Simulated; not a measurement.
**Ti3N2O: what a guessed cell relaxes into**

The task: take a trial cell of Ti3N2O to zero force and stress.

Computed with an electronic-structure code (DFT PBE, scalar-relativistic, plane waves, PAW, unless a step's input says otherwise).

1 further run of the same task is left out (it didn't finish).

### Step 1. The system as given

Symmetry: P-6m2, No. 187, hexagonal system. The conventional cell has a = 2.966 Å, b = 2.966 Å, c = 9.505 Å, α = 90.00°, β = 90.00°, γ = 120.00°. Around Ti (site symmetry 3m) lie 3 N at 2.33 Å and 3 O at 2.33 Å. Around Ti (site symmetry -6m2) lie 6 N at 2.33 Å. N (site symmetry 3m) is surrounded by 6 Ti at 2.33 Å. O (site symmetry -6m2) is surrounded by 6 Ti at 2.33 Å.

As a file:

```cif
data_structure
_symmetry_space_group_name_H-M 'P-6m2'
_symmetry_Int_Tables_number 187
_cell_length_a 2.9662
_cell_length_b 2.9662
_cell_length_c 9.5055
_cell_angle_alpha 90.000
_cell_angle_beta 90.000
_cell_angle_gamma 120.000
_cell_volume 72.43
loop_
_atom_site_label
_atom_site_type_symbol
_atom_site_symmetry_multiplicity
_atom_site_Wyckoff_symbol
_atom_site_fract_x
_atom_site_fract_y
_atom_site_fract_z
_atom_site_occupancy
Ti1 Ti 2 i 0.66667 0.33333 0.83333 1
Ti2 Ti 1 f 0.66667 0.33333 0.50000 1
N1 N 2 g 0.00000 0.00000 0.33333 1
O1 O 1 a 0.00000 0.00000 0.00000 1
```

The start is an ordering of an alloy on its end members' structure types: elements ordered on the sites of the TiO type, N/O on O (P-6m2, No. 187).

### Step 2. Probe: one point on a coarse mesh

input.yaml reads:

```yaml
crystal:
  lattice:
    - [2.96620171, 0.0, 0.0]
    - [-1.48310086, 2.56880604, 0.0]
    - [0.0, 0.0, 9.50545244]
  atoms:
    - { symbol: Ti, position: [0.66666667, 0.33333333, 0.83333333], spin: 1.0 }
    - { symbol: Ti, position: [0.66666667, 0.33333333, 0.16666667], spin: 1.0 }
    - { symbol: Ti, position: [0.66666667, 0.33333333, 0.5], spin: 1.0 }
    - { symbol: "N", position: [0.0, 0.0, 0.33333333] }
    - { symbol: "N", position: [0.0, 0.0, 0.66666667] }
    - { symbol: O, position: [0.0, 0.0, 0.0] }
basis:
  ecutwfc: 420
kpoints:
  mp_grid: { grid: [6, 6, 2] }
hamiltonian:
  xc: pbe
scf:
  occupations: { method: gaussian, width: 0.1 }
  lower_state_search: "off"
output:
  forces: true
  stress: true
  eigenvalues: true
  populations: true
magnetization:
  spin_polarized: true
```

Command:

```console
> dft run input.yaml --threads 1 --pin off --max-ram 2560MiB --backend cpu --events-out ev --progress --plain --runs-dir out
```

Log, cut to the lines that bear on the results:

```text
Warning: RAYON_NUM_THREADS=1 ignored (pool sized by the plan → 1); use --threads N
[...]
Pseudopotentials: kind: paw
Pseudopotential: Ti, paw, valence charge 12, recommended cutoff 420 eV (normal), Ti.paw
Pseudopotential: N, paw, valence charge 5, recommended cutoff 420 eV (normal), N.paw
Pseudopotential: O, paw, valence charge 6, recommended cutoff 420 eV (normal), O.paw
Functional definition: PBE
[...]
Crystal: 6 atoms, lattice volume = 72.428 Å³
Basis set: ecut = 420 eV, 1387 PW (Γ), exchange–correlation on 40×40×128 points (8 copies of the dense FFT grid, shifted against one another)
Bands: 34, of which v1, the nominal top of the filled ones, is band 26 counted from 1 (25 counted from 0)
Symmetry: 12 space group operations
Space group: P-6m2 (ITA 187), of the structure as read, at distance tolerance 4.2e-5 Å
Magnetic group: BNS 187.209 (UNI 1439), of the structure as read, at distance tolerance 4.2e-5 Å
k-points: 14 of 72 (time reversal used)
[...]
Starting moments: Σ|m| = 3 μB on 3 of 6 sites
[...]
SCF iter   1: F=—  HF=-8845.928686 eV  |F-HF|=—  |Δ(HF+E_count)|=         —  Δρ=1.08e-1 (↑1.01e-1 ↓1.08e-1)  dr2=1.53e2  dr2_m=5.15e-1  M=2.096 μB ∫|m|=2.237 μB  β_m=0.30  ethr=3.10e-3  ⟨swp⟩=4.9  Hψ=3616  notcnv=0
[...]
spin=Collinear: Kerker preconditioning applied to the charge; magnetization (m = ρ↑ − ρ↓) channel mixes plain (no charge-response kernel on spin).
[...]
SCF converged after 17 iterations
Magnetization: 1.8053 μB (26.9027 up, 25.0973 down)
Absolute magnetization: 2.0174 μB (∫|ρ↑−ρ↓|, with the PAW one-centre terms)
Spin contamination: 0.0165 ħ² per cell (⟨S²⟩ above its minimum at these occupations)
Per-site moments (μB) at R_I (Å): [(0.3192071326092364, 0.9623375647532527), (0.3192071326092366, 0.9623375647532528), (0.5459319752189496, 0.9623375913797965), (-0.045474209624964484, 0.9623375647532528), (-0.04547420962496444, 0.9623375647532527), (-0.004464865777030501, 0.9623375913797965)]
Free energy (F): -8839.763461 eV
[...]
E sigma→0 (E₀):  -8839.754882 eV
Entropy (-TS):   -0.017156 eV (-2.859 meV/atom)
Fermi energy:    12.080391 eV
[...]
--- Forces (eV/Å), atoms counted from 1 ---
  atom   1  Ti    -0.00000000    -0.00000000    -1.87246164
  atom   2  Ti    -0.00000000    -0.00000000     1.87246164
  atom   3  Ti     0.00000000     0.00000000     0.00000000
  atom   4  N      0.00000000     0.00000000    -0.31592301
  atom   5  N      0.00000000     0.00000000     0.31592301
  atom   6  O      0.00000000     0.00000000     0.00000000
[...]
--- Stress (GPa, compression-positive) ---
      -16.074577      -0.000000       0.000000
       -0.000000     -16.074577       0.000000
        0.000000       0.000000     -67.653608
  P = ⅓ Tr σ = -33.2676 GPa (-332.676 kbar)
--- Band table (eV; the first three rows and the last of 28) ---
[...]
--- Löwdin populations: 6 sites ---
  site symbol       q [e]    m [muB]
     0     Ti     11.1287     0.5002
     1     Ti     11.1287     0.5002
     2     Ti     11.0943     0.8551
     3      N      5.7977    -0.0544
     4      N      5.7977    -0.0544
     5      O      6.7790    -0.0080
  spilling = 0.005268 (of n_electrons = 52.000000)
```

It took 14 s on 1 thread of Intel Xeon at 2.70GHz, shared host; peak memory 0.37 GiB.

Site by site:

```csv
atom,moment in the atom's sphere (μB),Löwdin electrons
Ti1,0.32,11.13
Ti2,0.32,11.13
Ti3,0.55,11.09
N4,-0.05,5.80
N5,-0.05,5.80
O6,0.00,6.78
```

The Löwdin counts miss 0.27 of the 52 electrons, which the atomic orbitals do not span, so they are no charges.

Read-out: pressure -33.3 GPa, largest force 1.87 eV/Å, gap on this mesh none (metal). A guess like this is first relaxed loosely on the coarse mesh.

### Step 3. Coarse relaxation

input.yaml: that of step 2 with these lines changed.

```diff
@@ -28 +28,6 @@
   spin_polarized: true
+relax:
+  adjacent_minimum: "off"
+  f_tol: 0.04
+  max_steps: 70
+  cell: { stress_tol: 0.4 }
```

Command:

```console
> dft run input.yaml --threads 1 --pin off --max-ram 2560MiB --backend cpu --events-out ev --progress --plain --runs-dir out
```

Log:

```text
Warning: RAYON_NUM_THREADS=1 ignored (pool sized by the plan → 1); use --threads N
Engine: dft, x86_64-unknown-linux-gnu
Pseudopotentials: kind: paw
Pseudopotential: Ti, paw, valence charge 12, recommended cutoff 420 eV (normal), Ti.paw
Pseudopotential: N, paw, valence charge 5, recommended cutoff 420 eV (normal), N.paw
Pseudopotential: O, paw, valence charge 6, recommended cutoff 420 eV (normal), O.paw
Functional definition: PBE
  parameter kappa = 0.804
  parameter beta = 0.06672455060314922
  exchange = pbe_x(kappa = kappa, mu = beta*pi^2/3)
  correlation = pbe_c(beta = beta)
Crystal: 6 atoms, lattice volume = 72.428 Å³
Basis set: ecut = 420 eV, 1387 PW (Γ), exchange–correlation on 40×40×128 points (8 copies of the dense FFT grid, shifted against one another)
Bands: 34, of which v1, the nominal top of the filled ones, is band 26 counted from 1 (25 counted from 0)
Symmetry: 12 space group operations
Space group: P-6m2 (ITA 187), of the structure as read, at distance tolerance 4.2e-5 Å
Magnetic group: BNS 187.209 (UNI 1439), of the structure as read, at distance tolerance 4.2e-5 Å
k-points: 14 of 72 (time reversal used)
Non-local potential: Ti, projectors of the file, l = 0: 3, l = 1: 2, l = 2: 3, l = 3: 1
Non-local potential: N, projectors of the file, l = 0: 2, l = 1: 2, l = 2: 1
Non-local potential: O, projectors of the file, l = 0: 2, l = 1: 2, l = 2: 1
PAW form: soft (Blöchl's): semilocal exchange-correlation on the pseudo side does not see the compensation charge
PAW one-centre angular grid: Ti, 590 points (default); XC on 64 Gauss nodes
PAW one-centre angular grid: N, 110 points (default); XC on 64 Gauss nodes
PAW one-centre angular grid: O, 110 points (default); XC on 64 Gauss nodes
Initial density: superposition of atomic densities (chi_scale 0.1, normalization cell, long waves 10 % of neutral atoms (reshape's long-wave potential 1.10 eV rms, cloud 2.31 Å wide))
Starting moments: Σ|m| = 3 μB on 3 of 6 sites
Initial wavefunctions: pseudopotential atomic-orbital guess
Functional: x = pbe(κ = 0.804, μ = 0.2195149727645171), c = pbe(β = 0.06672455060314922)
SCF iter   1: F=—  HF=-8845.928686 eV  |F-HF|=—  |Δ(HF+E_count)|=         —  Δρ=1.08e-1 (↑1.01e-1 ↓1.08e-1)  dr2=1.53e2  dr2_m=5.15e-1  M=2.096 μB ∫|m|=2.237 μB  β_m=0.30  ethr=3.10e-3  ⟨swp⟩=4.9  Hψ=3616  notcnv=0
preconditioner: auto → Kerker (q_TF=auto, 2.582 Å⁻¹)  [metal: Δε(μ)=0.030 eV  Ē_g=7.072 eV  σ=0.100 eV  W_gap=0.17  n_scr=24 (ndim 8)  ℏωp=23.1 eV  f_vac=0.000  D(μ)=5.37/eV (n_scr^D=64)]
spin=Collinear: Kerker preconditioning applied to the charge; magnetization (m = ρ↑ − ρ↓) channel mixes plain (no charge-response kernel on spin).
SCF iter   2: F=—  HF=-8841.045292 eV  |F-HF|=—  |Δ(HF+E_count)|=    4.88e0  Δρ=4.53e-2 (↑4.53e-2 ↓2.85e-2)  dr2=1.08e1  dr2_m=4.51e-1  M=1.767 μB ∫|m|=1.986 μB  β_m=0.30  ethr=3.10e-3  ⟨swp⟩=3.2  Hψ=2179  notcnv=0  defer=49
SCF iter   3: F=—  HF=-8840.553967 eV  |F-HF|=—  |Δ(HF+E_count)|=   4.91e-1  Δρ=2.68e-2 (↑2.68e-2 ↓2.29e-2)  dr2=8.05e0  dr2_m=2.24e-1  M=1.785 μB ∫|m|=2.016 μB  β_m=0.30  ethr=3.10e-3  ⟨swp⟩=2.1  Hψ=1384  notcnv=0  defer=60
SCF iter   4: F=—  HF=-8840.047026 eV  |F-HF|=—  |Δ(HF+E_count)|=   5.07e-1  Δρ=2.15e-2 (↑1.56e-2 ↓2.15e-2)  dr2=1.51e0  dr2_m=1.05e-1  M=1.805 μB ∫|m|=2.036 μB  β_m=0.30  ethr=3.10e-3  ⟨swp⟩=2.8  Hψ=1367  notcnv=0  defer=59
SCF iter   5: F=—  HF=-8839.843623 eV  |F-HF|=—  |Δ(HF+E_count)|=   2.03e-1  Δρ=1.20e-2 (↑1.18e-2 ↓1.20e-2)  dr2=1.03e0  dr2_m=6.35e-2  M=1.807 μB ∫|m|=2.021 μB  β_m=0.30  ethr=2.90e-3  ⟨swp⟩=2.0  Hψ=1323  notcnv=0  defer=58
SCF iter   6: F=—  HF=-8839.725308 eV  |F-HF|=—  |Δ(HF+E_count)|=   1.18e-1  Δρ=1.12e-2 (↑9.58e-3 ↓1.12e-2)  dr2=1.39e-1  dr2_m=4.96e-2  M=1.796 μB ∫|m|=2.008 μB  β_m=0.30  ethr=1.98e-3  ⟨swp⟩=2.4  Hψ=1220  notcnv=0  defer=60
Mixer restart at iter 6: flushing history
spin-set hold released at iteration 6 (site moments contracting): the magnetisation degrees of freedom join the quasi-Newton model from the next iteration; the mixer history was flushed
SCF iter   7: F=—  HF=-8839.739408 eV  |F-HF|=—  |Δ(HF+E_count)|=   1.41e-2  Δρ=8.61e-3 (↑7.47e-3 ↓8.61e-3)  dr2=9.30e-2  dr2_m=2.92e-2  M=1.800 μB ∫|m|=2.010 μB  β_m=0.65  ethr=2.67e-4  ⟨swp⟩=2.0  Hψ=1233  notcnv=0  defer=62
SCF iter   8: F=—  HF=-8839.765194 eV  |F-HF|=—  |Δ(HF+E_count)|=   2.58e-2  Δρ=1.47e-3 (↑1.47e-3 ↓1.42e-3)  dr2=2.08e-2  dr2_m=6.52e-4  M=1.814 μB ∫|m|=2.018 μB  β_m=0.82  ethr=1.79e-4  ⟨swp⟩=2.2  Hψ=1555  notcnv=0  defer=62
SCF iter   9: F=—  HF=-8839.764634 eV  |F-HF|=—  |Δ(HF+E_count)|=   5.60e-4  Δρ=1.28e-3 (↑1.25e-3 ↓1.28e-3)  dr2=5.22e-3  dr2_m=3.12e-5  M=1.808 μB ∫|m|=2.017 μB  β_m=0.73  ethr=4.00e-5  ⟨swp⟩=2.0  Hψ=1207  notcnv=0  defer=61
SCF iter  10: F=—  HF=-8839.763682 eV  |F-HF|=—  |Δ(HF+E_count)|=   9.53e-4  Δρ=4.24e-4 (↑3.83e-4 ↓4.24e-4)  dr2=3.26e-3  dr2_m=2.27e-5  M=1.811 μB ∫|m|=2.021 μB  β_m=0.71  ethr=1.00e-5  ⟨swp⟩=2.0  Hψ=1502  notcnv=0  defer=64
SCF iter  11: F=—  HF=-8839.763546 eV  |F-HF|=—  |Δ(HF+E_count)|=   1.36e-4  Δρ=3.60e-4 (↑3.60e-4 ↓3.02e-4)  dr2=6.65e-4  dr2_m=8.16e-6  M=1.807 μB ∫|m|=2.019 μB  β_m=0.64  ethr=6.27e-6  ⟨swp⟩=1.3  Hψ=897  notcnv=0  defer=64
SCF iter  12: F=—  HF=-8839.763461 eV  |F-HF|=—  |Δ(HF+E_count)|=   8.49e-5  Δρ=1.89e-4 (↑8.79e-5 ↓1.89e-4)  dr2=3.32e-4  dr2_m=5.41e-6  M=1.807 μB ∫|m|=2.020 μB  β_m=0.69  ethr=1.28e-6  ⟨swp⟩=2.0  Hψ=1181  notcnv=0  defer=64
SCF iter  13: F=—  HF=-8839.763463 eV  |F-HF|=—  |Δ(HF+E_count)|=   2.15e-6  Δρ=9.84e-5 (↑8.30e-5 ↓9.84e-5)  dr2=9.43e-5  dr2_m=8.51e-7  M=1.806 μB ∫|m|=2.018 μB  β_m=0.63  ethr=6.38e-7  ⟨swp⟩=1.7  Hψ=966  notcnv=0  defer=64
SCF iter  14: F=—  HF=-8839.763461 eV  |F-HF|=—  |Δ(HF+E_count)|=   2.12e-6  Δρ=6.31e-5 (↑2.95e-5 ↓6.31e-5)  dr2=2.30e-5  dr2_m=3.81e-7  M=1.805 μB ∫|m|=2.018 μB  β_m=0.62  ethr=1.81e-7  ⟨swp⟩=2.0  Hψ=966  notcnv=0  defer=64
SCF iter  15: F=—  HF=-8839.763460 eV  |F-HF|=—  |Δ(HF+E_count)|=   5.97e-7  Δρ=1.14e-5 (↑1.14e-5 ↓9.36e-6)  dr2=1.48e-7  dr2_m=4.09e-8  M=1.805 μB ∫|m|=2.017 μB  β_m=0.81  ethr=4.42e-8  ⟨swp⟩=1.5  Hψ=994  notcnv=0  defer=64
iter 16 did not close the SCF: its close was put off for a magnetic moment that had not settled (scf_convergence_deferred on its scf_iter line)
SCF iter  16: F=-8839.763461 eV  HF=-8839.763461 eV  |F-HF|=1.08e-9  |Δ(HF+E_count)|=   1.53e-7  Δρ=3.48e-6 (↑2.99e-6 ↓3.48e-6)  dr2=1.52e-8  dr2_m=3.44e-9  M=1.805 μB ∫|m|=2.017 μB  β_m=0.88  ethr=1.92e-10  ⟨swp⟩=10.0  Hψ=4201  notcnv=0
SCF iter  17: F=-8839.763461 eV  HF=-8839.763461 eV  |F-HF|=7.68e-9  |Δ(HF+E_count)|=   9.67e-9  Δρ=1.18e-6 (↑1.18e-6 ↓7.70e-7)  dr2=8.65e-9  dr2_m=1.53e-10  M=1.805 μB ∫|m|=2.017 μB  ethr=2.93e-11  ⟨swp⟩=2.0  Hψ=2650  notcnv=0
SCF 1 converged in 17 iterations: F = -8839.763461 eV  dr2 = 8.65e-9
relax step   1: F+E_penalty+E_count = -8839.76346060 eV  Δ(F+E_penalty+E_count) = +0.000e0 eV  max|allowed force component| = 1.872e0 eV/Å  Δτ_max = 0.0000 Å  P = -33.268 GPa  Ω = 72.428 Å³  (17 SCF iters, dr2 threshold 1.00e-7 eV, accepted)
[... from here on, the SCF cycles and remarks between the steps are left out ...]
relax step   2: F+E_penalty+E_count = -8841.32832405 eV  Δ(F+E_penalty+E_count) = -1.565e0 eV  max|allowed force component| = 1.195e0 eV/Å  Δτ_max = 0.0438 Å  P = -26.199 GPa  Ω = 67.799 Å³  energy of the carried Pulay correction = +1.282e-2 eV  (12 SCF iters, dr2 threshold 6.00e-7 eV, accepted)
relax step   3: F+E_penalty+E_count = -8842.36279143 eV  Δ(F+E_penalty+E_count) = -1.034e0 eV  max|allowed force component| = 3.242e-1 eV/Å  Δτ_max = 0.0299 Å  P = -12.843 GPa  Ω = 62.635 Å³  energy of the carried Pulay correction = +2.816e-2 eV  (12 SCF iters, dr2 threshold 6.00e-7 eV, accepted)
relax step   4: F+E_penalty+E_count = -8842.60077431 eV  Δ(F+E_penalty+E_count) = -2.380e-1 eV  max|allowed force component| = 2.414e-1 eV/Å  Δτ_max = 0.0229 Å  P = +2.806 GPa  Ω = 58.673 Å³  energy of the carried Pulay correction = +4.075e-2 eV  (11 SCF iters, dr2 threshold 6.00e-7 eV, accepted)
relax step   5: F+E_penalty+E_count = -8842.61716444 eV  Δ(F+E_penalty+E_count) = -1.639e-2 eV  max|allowed force component| = 5.410e-2 eV/Å  Δτ_max = 0.0220 Å  P = +0.158 GPa  Ω = 59.191 Å³  energy of the carried Pulay correction = +3.906e-2 eV  (9 SCF iters, dr2 threshold 6.00e-7 eV, accepted)
relax step   6: F+E_penalty+E_count = -8842.61789777 eV  Δ(F+E_penalty+E_count) = -7.333e-4 eV  max|allowed force component| = 6.836e-2 eV/Å  Δτ_max = 0.0075 Å  P = -0.092 GPa  Ω = 59.243 Å³  energy of the carried Pulay correction = +3.889e-2 eV  (9 SCF iters, dr2 threshold 6.00e-7 eV, accepted)
relax step   7: F+E_penalty+E_count = -8842.61810245 eV  Δ(F+E_penalty+E_count) = -2.047e-4 eV  max|allowed force component| = 4.859e-3 eV/Å  Δτ_max = 0.0033 Å  P = -0.014 GPa  Ω = 59.241 Å³  energy of the carried Pulay correction = +3.890e-2 eV  (9 SCF iters, dr2 threshold 2.92e-7 eV, accepted)
relax step   8: F+E_penalty+E_count = -8842.60250150 eV  Δ(F+E_penalty+E_count) = +1.560e-2 eV  max|allowed force component| = 4.293e-3 eV/Å  Δτ_max = 0.0000 Å  P = -0.414 GPa  Ω = 59.241 Å³  stress off target by 4.75e-1 GPa  SCF on the basis re-selected at this cell (its energy is not comparable with the rows above)  (8 SCF iters)
relax step   9: F+E_penalty+E_count = -8842.60296044 eV  Δ(F+E_penalty+E_count) = -4.589e-4 eV  max|allowed force component| = 7.830e-4 eV/Å  Δτ_max = 0.0003 Å  P = +0.011 GPa  Ω = 59.139 Å³  energy of the carried Pulay correction = +3.300e-4 eV  (7 SCF iters, dr2 threshold 5.64e-7 eV, accepted)
relax step  10: F+E_penalty+E_count = -8842.60252466 eV  Δ(F+E_penalty+E_count) = +4.358e-4 eV  max|allowed force component| = 8.129e-4 eV/Å  Δτ_max = 0.0000 Å  P = +0.004 GPa  Ω = 59.139 Å³  stress off target by 4.98e-3 GPa  SCF on the basis re-selected at this cell (its energy is not comparable with the rows above)  (4 SCF iters)
basis re-selected at this cell: Δ(F+E_penalty+E_count) = +4.358e-4 eV, ΔP = -0.007 GPa vs the last step (what re-selecting the basis moved, of the pressure what is left beyond the Pulay correction that the steps carried, after the strain that the cell walked since its last selection, with what the two solves' SCF thresholds leave and, on support functions, any second-order correction that the steps lacked; it is no measure of the basis error at this ecutwfc). This SCF's stress stands 4.98e-3 GPa from its target on what of the cell is left free (relax.cell.stress_tol is 4.00e-1 GPa) and its largest allowed force component is 8.13e-4 eV/Å (relax.f_tol is 4.00e-2 eV/Å): within both
SCF converged after 4 iterations
Magnetization: 1.5434 μB (26.7717 up, 25.2283 down)
Absolute magnetization: 1.6580 μB (∫|ρ↑−ρ↓|, with the PAW one-centre terms)
Spin contamination: 0.0076 ħ² per cell (⟨S²⟩ above its minimum at these occupations)
Per-site moments (μB) at R_I (Å): [(0.2601781284687638, 0.8694419292815039), (0.260178128468764, 0.8694419292815039), (0.36877574750685455, 0.8930908347293955), (-0.018896555358476525, 0.8694419292815039), (-0.018896555358476563, 0.8694419292815039), (-0.007545049486488604, 0.9047360384675855)]
Free energy (F): -8842.602525 eV
Harris-Foulkes:  -8842.602525 eV  (|F-HF|=5.40e-10)
Internal energy: -8842.584923 eV  (E = F + TS)
E sigma→0 (E₀):  -8842.593724 eV
Entropy (-TS):   -0.017602 eV (-2.934 meV/atom)
Fermi energy:    15.802138 eV
--- Per-component energies (eV) ---
  E_band       = -304.921818
  E_kinetic    = 1263.870995
  E_local      = -2582.067328  (includes V_loc(G=0)·N_el)
  E_nonlocal   = 159.705045
  E_hartree    = 1029.648073
  E_xc         = -491.956366
  E_vxc        = -620.570732  (∫ρ·V_xc dr)
  E_paw        = -3554.544711  (= ΣΔE_a)
  E_vpaw       = -585.158749  (= ΣTr[D̂ρ^β])
  E_aug_tail   = 0.003014  (compensation charges beyond the density's cutoff)
  E_ewald      = -4667.243644
  E_smearing   = -0.017602  (= −TS)
  E_closure    = 0.000000  (closes the sum)
  Σ components = -8842.602525   (vs F -8842.602525, Δ=0.00e0)
--- Forces (eV/Å), atoms counted from 1 ---
  atom   1  Ti     0.00000000    -0.00000000     0.00006603
  atom   2  Ti     0.00000000    -0.00000000    -0.00006603
  atom   3  Ti     0.00000000    -0.00000000    -0.00000000
  atom   4  N      0.00000000     0.00000000     0.00081294
  atom   5  N      0.00000000     0.00000000    -0.00081294
  atom   6  O      0.00000000    -0.00000000    -0.00000000
  max |Σ_I F_I| component: 3.05e-16 eV/Å
--- Stress (GPa, compression-positive) ---
        0.004977       0.000000      -0.000000
        0.000000       0.004977      -0.000000
       -0.000000      -0.000000       0.003124
  P = ⅓ Tr σ = 0.0044 GPa (0.044 kbar)
--- Band table (eV; the first three rows and the last of 28) ---
  k-point 0 ↑: bands = ["-41.4467", "-41.4082", "-41.2465", "-17.8871", "-17.8458", "-17.4576", "-17.4576", "-17.4290", "-17.4290", "-17.3030", "-17.3030", "-17.2000", "-4.5875", "0.2321", "1.0914", "8.6223", "9.4497", "11.0961", "11.0961", "12.8404", "12.8404", "13.1862", "13.1862", "13.3884", "13.6965", "16.3773", "16.3773", "16.4997", "16.4997", "17.3064", "17.9132", "18.2177", "18.2177", "18.6130"]
[... 3 lines left out ...]
--- Relaxed structure (8 steps of the walk, 8 accepted, 2 SCFs on fresh bases) ---
  F+E_penalty+E_count = -8842.60252466 eV   max|allowed force component| = 8.129e-4 eV/Å   (the final SCF, on the basis selected at the relaxed cell)
  cell:  # Å, volume = 59.1385 Å³
    - [2.8857581926844142, 2.8084625006273954e-9, 0.0]
    - [-1.4428790987744071, 2.499139902639541, 0.0]
    - [0.0, 0.0, 8.200117124610506]
  atoms:
    - { symbol: Ti, position: [0.6666666666666666, 0.33333333333333326, 0.8260478924261333] }
    - { symbol: Ti, position: [0.6666666666666666, 0.33333333333333326, 0.1739521075738664] }
    - { symbol: Ti, position: [0.6666666666666666, 0.33333333333333326, 0.49999999999999994] }
    - { symbol: N, position: [-9.251858607474687e-18, -1.8503717008154222e-17, 0.3313894376184072] }
    - { symbol: N, position: [-9.251858607474687e-18, -1.8503717008154222e-17, 0.6686105623815926] }
    - { symbol: O, position: [-9.251858607474687e-18, -1.8503717008154222e-17, -5.132748606109242e-20] }
--- Löwdin populations: 6 sites ---
  site symbol       q [e]    m [muB]
     0     Ti     11.1932     0.4553
     1     Ti     11.1932     0.4553
     2     Ti     11.1914     0.6280
     3      N      5.7386    -0.0221
     4      N      5.7386    -0.0221
     5      O      6.7105    -0.0114
  spilling = 0.004512 (of n_electrons = 52.000000)
```

It took 88 s on 1 thread of Intel Xeon at 2.70GHz, shared host; peak memory 0.38 GiB.

Step by step:

| step | energy from step 1 (eV/cell) | largest force component (eV/Å) | pressure (GPa) | volume (Å³) |
| --- | --- | --- | --- | --- |
| 1 | 0.0000 | 1.8725 | -33.27 | 72.43 |
| 2 | -1.5649 | 1.1952 | -26.20 | 67.80 |
| 3 | -2.5993 | 0.3242 | -12.84 | 62.63 |
| 4 | -2.8373 | 0.2414 | 2.81 | 58.67 |
| 5 | -2.8537 | 0.0541 | 0.16 | 59.19 |
| 6 | -2.8544 | 0.0684 | -0.09 | 59.24 |
| 7 | -2.8546 | 0.0049 | -0.01 | 59.24 |
| 8 | -2.8390 | 0.0043 | -0.41 | 59.24 |
| 9 | -2.8395 | 0.0008 | 0.01 | 59.14 |
| 10 | -2.8391 | 0.0008 | 0.00 | 59.14 |

Step 1 is the start. Steps 8, 10 each repeat the geometry before them on a plane-wave basis chosen anew, so the energy can jump there without any move.

|  | before | after | change |
| --- | --- | --- | --- |
| a (Å) | 2.966 | 2.886 | -2.7 % |
| b (Å) | 2.966 | 2.886 | -2.7 % |
| c (Å) | 9.505 | 8.200 | -13.7 % |
| volume (Å³/atom) | 12.07 | 9.86 | -18.3 % |
| shortest distance (Å) | 2.333 | 2.108 | -9.7 % |
| space group (0.01 Å) | P-6m2 | P-6m2 | same |

The run keeps the 12 symmetry operations of the start, so it could not have lowered the symmetry.

Per atom:

```csv
atom,moment in the atom's sphere (μB),Löwdin electrons
Ti1,0.26,11.19
Ti2,0.26,11.19
Ti3,0.37,11.19
N4,-0.02,5.74
N5,-0.02,5.74
O6,-0.01,6.71
```

The Löwdin counts miss 0.23 of the 52 electrons, which the atomic orbitals do not span, so they are no charges.

[end of part 1 of 2]
